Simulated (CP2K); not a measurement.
# GFN1-xTB run of C2H7GaO (GaH2(OEt))

Aim: the energy difference between two shapes of C2H7GaO (GaH2(OEt)) at GFN1-xTB, from 2 runs. 

Program for the calculation: CP2K 2026.2.

1 further run of the same task is left out (set aside as unsound or not needed).

## (1) The system as given

C2H7GaO: 11 atoms, total charge 0, spin state singlet. As SMILES, `[H][Ga]([H])[O]CC`. The shape comes from GFN2-xTB, which is rough for such elements, and wasn't checked as a minimum. This is one conformer, not always the lowest.

Bond lengths: Ga1–O4 1.691 Å, O4–C5 1.414 Å, C5–C6 1.522 Å, Ga1–H2 1.544 Å, Ga1–H3 1.546 Å, C5–H7 1.095 Å, C5–H8 1.096 Å, C6–H9 1.087 Å, C6–H10 1.089 Å, C6–H11 1.089 Å. Some angles: Ga1–O4–C5 172.7°, O4–C5–C6 111.0°, H2–Ga1–O4 116.5°, H3–Ga1–O4 118.0°, O4–C5–H7 108.6°, O4–C5–H8 108.9°, C6–C5–H7 109.9°, C6–C5–H8 109.9°, C5–C6–H9 110.2°, C5–C6–H10 109.8°.

## (2) The energy at GFN1-xTB

Input file gas.inp:

```
&GLOBAL
 PROJECT gas
 RUN_TYPE ENERGY
 PRINT_LEVEL MEDIUM
&END GLOBAL

&FORCE_EVAL
 METHOD QUICKSTEP
 &DFT
  ! Quickstep
  &QS
   METHOD XTB
   EPS_DEFAULT 1.0E-10
   &XTB
    GFN_TYPE TBLITE
    &TBLITE
     METHOD GFN1
    &END TBLITE
    CHECK_ATOMIC_CHARGES F
   &END XTB
  &END QS
  &POISSON
   PERIODIC NONE
   POISSON_SOLVER ANALYTIC
  &END POISSON
  &SCF
   SCF_GUESS ATOMIC
   EPS_SCF 1.0E-06
   MAX_SCF 150
   ADDED_MOS 2
   &DIAGONALIZATION
    ALGORITHM STANDARD
   &END DIAGONALIZATION
   &MIXING
    METHOD DIRECT_P_MIXING
    ALPHA 0.4
   &END MIXING
   &SMEAR ON
    METHOD FERMI_DIRAC
    ELECTRONIC_TEMPERATURE [K] 300
   &END SMEAR
  &END SCF
  ! extra output
  &PRINT
   &MOMENTS
    PERIODIC F
    REFERENCE COM
    MAX_MOMENT 1
   &END MOMENTS
   &MO ON
    ENERGIES T
    OCCUPATION_NUMBERS T
    NDIGITS 6
    &EACH
     QS_SCF 0
    &END EACH
    ADD_LAST NUMERIC
   &END MO
   &HIRSHFELD OFF
   &END HIRSHFELD
  &END PRINT
 &END DFT
 ! structure
 &SUBSYS
  ! box in angstrom
  &CELL
   ABC 14.1 15.1 13.2
   PERIODIC NONE
  &END CELL
  &COORD
   Ga     7.619045     8.934250     5.554105
   H      9.099775     8.709250     5.178385
   H      6.721755    10.076570     5.024505
   O      6.954655     7.858410     6.677435
   C      6.315985     6.882520     7.476775
   C      5.733435     5.769950     6.616775
   H      7.050525     6.467690     8.175495
   H      5.518605     7.363830     8.053885
   H      5.253485     5.023430     7.244535
   H      5.000225     6.183340     5.925735
   H      6.526475     5.297710     6.039255
  &END COORD
 &END SUBSYS
&END FORCE_EVAL
```

Run with:

```
$ OMP_NUM_THREADS=1 cp2k.psmp gas.inp > gas.out
```

Output:

```text
CP2K| version string:                                       CP2K version 2026.2
[...]
 GLOBAL| Method name                                                        CP2K
[...]
 GLOBAL| Run type                                                         ENERGY
[...]
                             - Atoms:                                         11
[...]
                             - Spherical basis functions:                     35
[...]
 Number of electrons:                                                         24
[...]
  *** SCF run converged in    15 steps ***
[...]
  Fermi energy:                                                -0.20545743237643
[...]
 TB_DIPOLE| Moment [Debye]         -0.14584366      -0.18302732      -0.24753784
 TB_DIPOLE| Derivative [a.u.]       0.00000000       0.00000000       0.00000000
[...]
 ENERGY| Total FORCE_EVAL ( QS ) energy [hartree]            -14.052968975936579
[...]
```

It took 0.28 s on 1 thread of Arm Neoverse V1, shared host.

## (3) The distorted shape at the same level

Input file qs.inp:

```
&GLOBAL
 PROJECT_NAME qs
 RUN_TYPE ENERGY
 PRINT_LEVEL MEDIUM
&END

&FORCE_EVAL
 METHOD Quickstep
 &DFT
  &QS
   METHOD XTB
   EPS_DEFAULT 1.0E-10
   &XTB
    GFN_TYPE TBLITE
    &TBLITE
     METHOD GFN1
    &END
    CHECK_ATOMIC_CHARGES F
   &END
  &END
  &POISSON
   PERIODIC NONE
   POISSON_SOLVER ANALYTIC
  &END
  &SCF
   SCF_GUESS ATOMIC
   EPS_SCF 1.0E-06
   MAX_SCF 150
   ADDED_MOS 2
   &DIAGONALIZATION
    ALGORITHM STANDARD
   &END
   &MIXING
    METHOD DIRECT_P_MIXING
    ALPHA 0.4
   &END
   &SMEAR ON
    METHOD FERMI_DIRAC
    ELECTRONIC_TEMPERATURE [K] 300
   &END
  &END
  &PRINT
   &MOMENTS
    PERIODIC F
    REFERENCE COM
    MAX_MOMENT 1
   &END
   &MO ON
    ENERGIES T
    OCCUPATION_NUMBERS T
    NDIGITS 6
    &EACH
     QS_SCF 0
    &END
    ADD_LAST NUMERIC
   &END
   &HIRSHFELD OFF
   &END
  &END
 &END
 &SUBSYS
  &CELL
   ABC 14.3 14.9 13.1
   PERIODIC NONE
  &END
  &COORD
   Ga     7.606394     8.815464     5.442747
   H      9.282390     8.638288     5.072964
   H      6.636725     9.914720     4.990984
   O      6.989208     7.737020     6.456854
   C      6.301276     6.755380     7.345158
   C      5.771738     5.589270     6.368864
   H      7.014406     6.388058     8.109016
   H      5.459740     7.152296     7.965146
   H      5.279012     4.985280     7.167832
   H      5.017610     6.025508     5.899126
   H      6.536221     5.026756     5.965244
  &END
 &END
&END
```

Run with:

```
$ OMP_NUM_THREADS=1 cp2k.psmp qs.inp > qs.out
```

Output:

```text
CP2K| version string:                                       CP2K version 2026.2
[...]
 GLOBAL| Method name                                                        CP2K
[...]
 GLOBAL| Run type                                                         ENERGY
[...]
                             - Atoms:                                         11
[...]
                             - Spherical basis functions:                     35
[...]
 Number of electrons:                                                         24
[...]
  *** SCF run converged in    16 steps ***
[...]
  Fermi energy:                                                -0.22166906802564
[...]
 TB_DIPOLE| Moment [Debye]         -0.72683692      -0.40022313       0.11778396
 TB_DIPOLE| Derivative [a.u.]       0.00000000       0.00000000       0.00000000
[...]
 ENERGY| Total FORCE_EVAL ( QS ) energy [hartree]            -14.006882260697827
[...]
```

Wall time 0.28 s (1 thread of Arm Neoverse V1, shared host).

## (4) Summary of results

Level: GFN1-xTB.

```
                                                  quantity         value
                                 first shape: total energy  -14.05297 Eh
    first shape: dipole moment (from atomic charges alone)        0.34 D
                                  first shape: HOMO energy     -11.44 eV
                                  first shape: LUMO energy      -4.69 eV
                                first shape: HOMO–LUMO gap       6.75 eV
                             distorted shape: total energy  -14.00688 Eh
distorted shape: dipole moment (from atomic charges alone)        0.84 D
                              distorted shape: HOMO energy     -11.48 eV
                              distorted shape: LUMO energy      -5.14 eV
                            distorted shape: HOMO–LUMO gap       6.35 eV
                    energy change with the atoms displaced      1.254 eV
```

**Reading.** With the atoms displaced the energy rises by 1.25 eV (29 kcal/mol). The first shape isn't relaxed at this level, so the change isn't measured from a minimum. The dipole (first shape) comes from point charges on the atoms alone, without atomic dipoles, so it is partial. The dipole (distorted shape) comes from point charges on the atoms alone, without atomic dipoles, so it is partial.
